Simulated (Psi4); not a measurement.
# HF/STO-3G run of Na2H2O2 ((NaOH)2 ring)

What is the energy change on altering one bond length of Na2H2O2 ((NaOH)2 ring) at HF/STO-3G? 

The calculation is run with Psi4 1.11.

1 further run of the same task is left out (set aside as unsound or not needed).

### 1 The system as given

Na2H2O2 has 6 atoms, charge 0, and is taken as a singlet. The shape comes from GFN2-xTB, which is rough for such elements, and wasn't checked as a minimum.

Bond lengths: Na1–O2 2.020 Å, O2–Na3 2.028 Å, Na1–O4 2.027 Å, Na3–O4 2.019 Å, O2–H5 0.964 Å, O4–H6 0.963 Å. Angles: Na1–O2–Na3 86.9°, O2–Na1–O4 93.0°, O2–Na3–O4 93.0°, Na1–O4–Na3 87.0°, Na1–O2–H5 136.9°, Na3–O2–H5 136.1°, Na1–O4–H6 136.0°, Na3–O4–H6 137.0°.

### 2 Energy and forces at HF/STO-3G

The input, h2na2o2.py:

```python
import psi4

psi4.set_memory(1600000000)
psi4.set_num_threads(1)
psi4.core.set_output_file('run.log', False)

m = psi4.geometry("""
Na     0.665710    -0.962240    -0.754340
O      1.291060     0.517460     0.470170
Na    -0.667550     0.957950     0.760030
O     -1.290950    -0.520290    -0.465710
H      2.135000     0.876180     0.767190
H     -2.133270    -0.869070    -0.777330
symmetry c1
""")

options = {'basis': 'STO-3G', 'puream': True, 'e_convergence': 1e-09, 'd_convergence': 1e-08, 'scf_type': 'pk'}
psi4.set_options(options)

e_tot = psi4.gradient("hf", molecule=m)
print('gradient / Eh bohr^-1')
print(e_tot.np.round(6))
```

On the command line:

```sh
$ python h2na2o2.py
```

run.log:

```text
[...]
  Running in c1 symmetry.
[...]
  Nuclear repulsion =  145.955098706503804
[...]
  Multiplicity = 1
[...]
  Nalpha       = 20
  Nbeta        = 20
[...]
    Number of basis functions: 30
[...]
   @RHF iter   1:  -468.37546012804233   -2.66671e+00   1.73146e-02 DIIS/ADIIS
[...]
   @RHF iter   9:  -468.57724314607384    1.70530e-13   3.11226e-09 DIIS
[...]
    Orbital Energies [Eh]
    ---------------------
    Doubly Occupied:
       1A    -40.128395     2A    -40.128129     3A    -19.886016
       4A    -19.885525     5A     -2.691328     6A     -2.690950
       7A     -1.349380     8A     -1.348240     9A     -1.346720
      10A     -1.346468    11A     -1.345865    12A     -1.343071
      13A     -0.988936    14A     -0.983014    15A     -0.347891
      16A     -0.308923    17A     -0.169434    18A     -0.162773
      19A     -0.155992    20A     -0.151517
[...]
  @RHF Final Energy:  -468.57724314607384
   => Energetics <=
    Nuclear Repulsion Energy =            145.9550987065038044
    One-Electron Energy =                -955.5475445904519347
    Two-Electron Energy =                 341.0152027378742901
    Total Energy =                       -468.5772431460738403
[...]
 Multipole Moments:
 ------------------------------------------------------------------------------------
     Multipole            Electronic (a.u.)      Nuclear  (a.u.)        Total (a.u.)
 ------------------------------------------------------------------------------------
 L = 1.  Multiply by 2.5417464519 to convert [e a0] to [Debye]
 Dipole X            :         -0.0074066            0.0033500           -0.0040567
 Dipole Y            :         -0.0100576            0.0106880            0.0006304
 Dipole Z            :          0.0122888           -0.0148397           -0.0025510
 Magnitude           :                                                    0.0048334
[...]
  -Total Gradient:
     Atom            X                  Y                   Z
    ------   -----------------  -----------------  -----------------
       1        0.019337122142    -0.027051181187    -0.021080371717
       2        0.072859098155     0.029421196644     0.024760896350
       3       -0.019770404636     0.026752795816     0.021283237292
       4       -0.072894034776    -0.028752382846    -0.025886362772
       5       -0.030937274168    -0.013200683145    -0.010480369758
       6        0.031405493280     0.012830254720     0.011402970605
[...]
```

Standard output:

```text
gradient / Eh bohr^-1
[[ 0.019337 -0.027051 -0.02108 ]
 [ 0.072859  0.029421  0.024761]
 [-0.01977   0.026753  0.021283]
 [-0.072894 -0.028752 -0.025886]
 [-0.030937 -0.013201 -0.01048 ]
 [ 0.031405  0.01283   0.011403]]
```

Run time: 2.3 s. Hardware: 1 thread of Intel Xeon 6975P-C (Granite Rapids), shared host; peak memory 0.19 GiB.

### 3 The distorted shape: a single-point energy at HF/STO-3G

The input, h2na2o2.json:

```json
{
  "schema_name": "qcschema_input",
  "schema_version": 1,
  "molecule": {
    "schema_name": "qcschema_molecule",
    "schema_version": 2,
    "symbols": ["Na", "O", "Na", "O", "H", "H"],
    "geometry": [2.05389986, -1.48881506, -1.13105211, 3.23564009, 1.30741269, 1.18293643, -0.46559639, 2.13981815, 1.73069244, -1.64365166, -0.6536506, -0.58562046, 4.83045556, 1.98529524, 1.74422288, -4.03129605, -1.64230428, -1.46894081],
    "molecular_charge": 0,
    "molecular_multiplicity": 1,
    "fix_symmetry": "c1"
  },
  "driver": "energy",
  "model": {
    "method": "hf",
    "basis": "STO-3G"
  },
  "keywords": {
    "puream": true,
    "e_convergence": 1e-09,
    "d_convergence": 1e-08,
    "scf_type": "pk",
    "scf_properties": ["WIBERG_LOWDIN_INDICES", "MAYER_INDICES", "QUADRUPOLE"]
  }
}
```

On the command line:

```sh
$ psi4 --qcschema h2na2o2.json -n 1 --memory 1600MB
```

stdout:

```text
[...]
  Running in c1 symmetry.
[...]
  Nuclear repulsion =  143.811654834949024
[...]
  Multiplicity = 1
[...]
  Nalpha       = 20
  Nbeta        = 20
[...]
    Number of basis functions: 30
[...]
   @RHF iter   1:  -468.17304403753820   -2.79486e+00   1.93230e-02 DIIS/ADIIS
[...]
   @RHF iter  11:  -468.47592887397889   -2.16005e-12   2.27923e-09 DIIS
[...]
    Orbital Energies [Eh]
    ---------------------
    Doubly Occupied:
       1A    -40.153366     2A    -40.152745     3A    -19.965337
       4A    -19.903082     5A     -2.715454     6A     -2.714803
       7A     -1.374684     8A     -1.372046     9A     -1.370730
      10A     -1.370146    11A     -1.369972    12A     -1.367814
      13A     -1.001968    14A     -0.946996    15A     -0.348168
      16A     -0.227922    17A     -0.202331    18A     -0.195736
      19A     -0.177145    20A     -0.172074
[...]
  @RHF Final Energy:  -468.47592887397889
   => Energetics <=
    Nuclear Repulsion Energy =            143.8116548349490245
    One-Electron Energy =                -950.3701296924090229
    Two-Electron Energy =                 338.0825459834810545
    Total Energy =                       -468.4759288739788872
[...]
 Multipole Moments:
 ------------------------------------------------------------------------------------
     Multipole            Electronic (a.u.)      Nuclear  (a.u.)        Total (a.u.)
 ------------------------------------------------------------------------------------
 L = 1.  Multiply by 2.5417464519 to convert [e a0] to [Debye]
 Dipole X            :          0.9636523           -0.3914061            0.5722462
 Dipole Y            :          0.3911590           -0.1527690            0.2383899
 Dipole Z            :          0.3706332           -0.1608819            0.2097513
 Magnitude           :                                                    0.6544395
 L = 2.  Multiply by 1.3450342976 to convert [e a0^2] to [Debye ang]
 Quadrupole XX       :       -189.2606432          169.7093413          -19.5513019
 Quadrupole XY       :        -11.2677805            4.1826780           -7.0851025
[...]
```

The result, in JSON:

```text
{
 "driver": "energy",
 "model": {
  "method": "hf",
  "basis": "STO-3G"
 },
 "success": true,
 "return_result": -468.4759288739789,
 "properties": {
  "calcinfo_nbasis": 30,
  "calcinfo_nmo": 30,
  "calcinfo_nalpha": 20,
  "calcinfo_nbeta": 20,
  "calcinfo_natom": 6,
  "nuclear_repulsion_energy": 143.81165483494902,
  "return_energy": -468.4759288739789,
  "scf_one_electron_energy": -950.370129692409,
  "scf_two_electron_energy": 338.08254598348105,
  "scf_dipole_moment": [0.5722461963819567, 0.23838994862343954, 0.2097513423639661],
  "scf_total_energy": -468.4759288739789,
  "scf_iterations": 11
 }
}
```

Run time: 1.9 s. Hardware: 1 thread of Intel Xeon 6975P-C (Granite Rapids), shared host; peak memory 0.18 GiB.

### 4 Results

At HF/STO-3G:

```
                                                         quantity          value
                                        first shape: total energy  -468.57724 Eh
                                       first shape: dipole moment         0.01 D
                                         first shape: HOMO energy       -4.12 eV
                                         first shape: LUMO energy       13.85 eV
                                       first shape: HOMO–LUMO gap       17.97 eV
                            first shape: largest force on an atom     4.244 eV/Å
                                    distorted shape: total energy  -468.47593 Eh
                                   distorted shape: dipole moment         1.66 D
                                     distorted shape: HOMO energy       -4.68 eV
                                     distorted shape: LUMO energy       11.92 eV
                                   distorted shape: HOMO–LUMO gap       16.60 eV
energy change with the O4–H6 bond stretched from 0.963 to 1.445 Å       2.757 eV
```

With the O4–H6 bond stretched from 0.963 to 1.445 Å the energy rises by 2.76 eV (266 kJ/mol). The first shape isn't relaxed at this level, so the change isn't measured from a minimum. The minimal basis adds a large error of its own. The largest force (first shape) is 4.24 eV/Å: the shape isn't a stationary point for this species at this level.
